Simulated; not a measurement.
# RbNb2: one candidate structure, part 3 of 3

Where does RbNb2 go from the start given, MoSi2 (C11b) type (I4/mmm, No. 139)?

DFT PBE, scalar-relativistic, plane waves, PAW.

## Step 5: Changing settings: ecutwfc 200 eV

Input file input.yaml:

```yaml
crystal:
  lattice:
    - [-1.7511718941, 1.7511718941, 7.1869875474]
    - [1.7511718941, -1.7511718941, 7.1869875474]
    - [1.7511718941, 1.7511718941, -7.1869875474]
  atoms:
    - { symbol: Rb, position: [0.0, 0.0, 0.0] }
    - { symbol: Nb, position: [0.7164295856, 0.7164295856, 0.0] }
    - { symbol: Nb, position: [0.2835704144, 0.2835704144, 0.0] }
basis:
  ecutwfc: "200 eV"
kpoints:
  mp_grid: { grid: [18, 18, 18] }
hamiltonian:
  xc: pbe
scf:
  occupations: { method: gaussian, width: 0.1 }
output:
  forces: true
  eigenvalues: true
  stress: true
```

Launch:

```sh
dft run input.yaml --threads 1 --pin off --max-ram 2560MiB --backend cpu --events-out ev --progress --plain --runs-dir out
```

Log, shortened:

```text
Warning: basis.ecutwfc = 200 eV is below the records' recommended 420 eV, and the density's cutoff is lower with it unless basis.ecutrho_ratio is high enough to keep the records' density cutoff: compare with a run at a higher cutoff
Warning: RAYON_NUM_THREADS=1 ignored (pool sized by the plan → 1); use --threads N
[...]
Pseudopotentials: kind: paw
Pseudopotential: Rb, paw, valence charge 9, recommended cutoff 420 eV (normal), Rb.paw
Pseudopotential: Nb, paw, valence charge 13, recommended cutoff 420 eV (normal), Nb.paw
Functional definition: PBE
[...]
Free energy (F): -12363.955599 eV
[...]
E sigma→0 (E₀):  -12363.948751 eV
Entropy (-TS):   -0.013695 eV (-4.565 meV/atom)
Fermi energy:    9.914328 eV
[...]
--- Forces (eV/Å), atoms counted from 1 ---
  atom   1  Rb    -0.00000000     0.00000000     0.00000000
  atom   2  Nb     0.00000000    -0.00000000    -0.10483885
  atom   3  Nb     0.00000000     0.00000000     0.10483885
[...]
--- Stress (GPa, compression-positive) ---
       -0.407628      -0.000000       0.000000
       -0.000000      -0.407628      -0.000000
        0.000000       0.000000       0.341459
  P = ⅓ Tr σ = -0.1579 GPa (-1.579 kbar)
--- Band table (eV; the first three rows and the last of 480) ---
[... band rows left out ...]
[...]
```

Wall time 8.3 s (1 thread of Intel Xeon 6975P-C (Granite Rapids), shared host); peak memory 0.54 GiB.

| run | ending | energy change | pressure (GPa) | gap (eV) | force (eV/Å) | cycles | time |
| --- | --- | --- | --- | --- | --- | --- | --- |
| step 4 | converged | 0 | 0.0 | 0.00 | 0.00 | - | 2.3 min |
| variant | converged | +1.64 eV/atom | -0.2 | 0.00 | 0.10 | 8 | 8.3 s |

Changing the cutoff moves the energy by +1.64 eV/atom, and the largest force goes from 0.00 to 0.10 eV/Å. The lower cutoff gives the higher energy: the smaller basis describes the state less well. The log warns that the cutoff is under what these potentials recommend, so the shift is basis error. The variant is not converged in its settings.

## Step 6: Results

What follows sums up all 3 parts. Changes of volume or cell count from the first structure of part 1.

Formation energies count from the elements, computed with the same settings in runs not shown here.

| quantity | value |
| --- | --- |
| cell (conventional) | a = 3.502 Å, b = 3.502 Å, c = 14.374 Å, α = 90.00°, β = 90.00°, γ = 90.00° |
| space group | I4/mmm (No. 139) |
| volume | 29.39 Å³/atom |
| gap on the mesh | none (metal) |
| formation energy from the elements | +1.016 eV/atom |

**Reading.** The space group stayed I4/mmm, and from the first guess the volume went from 23.40 to 29.39 Å³/atom. The formation energy of +1.02 eV/atom is positive, so the elements lie lower than this structure; another structure of the compound can lie lower.
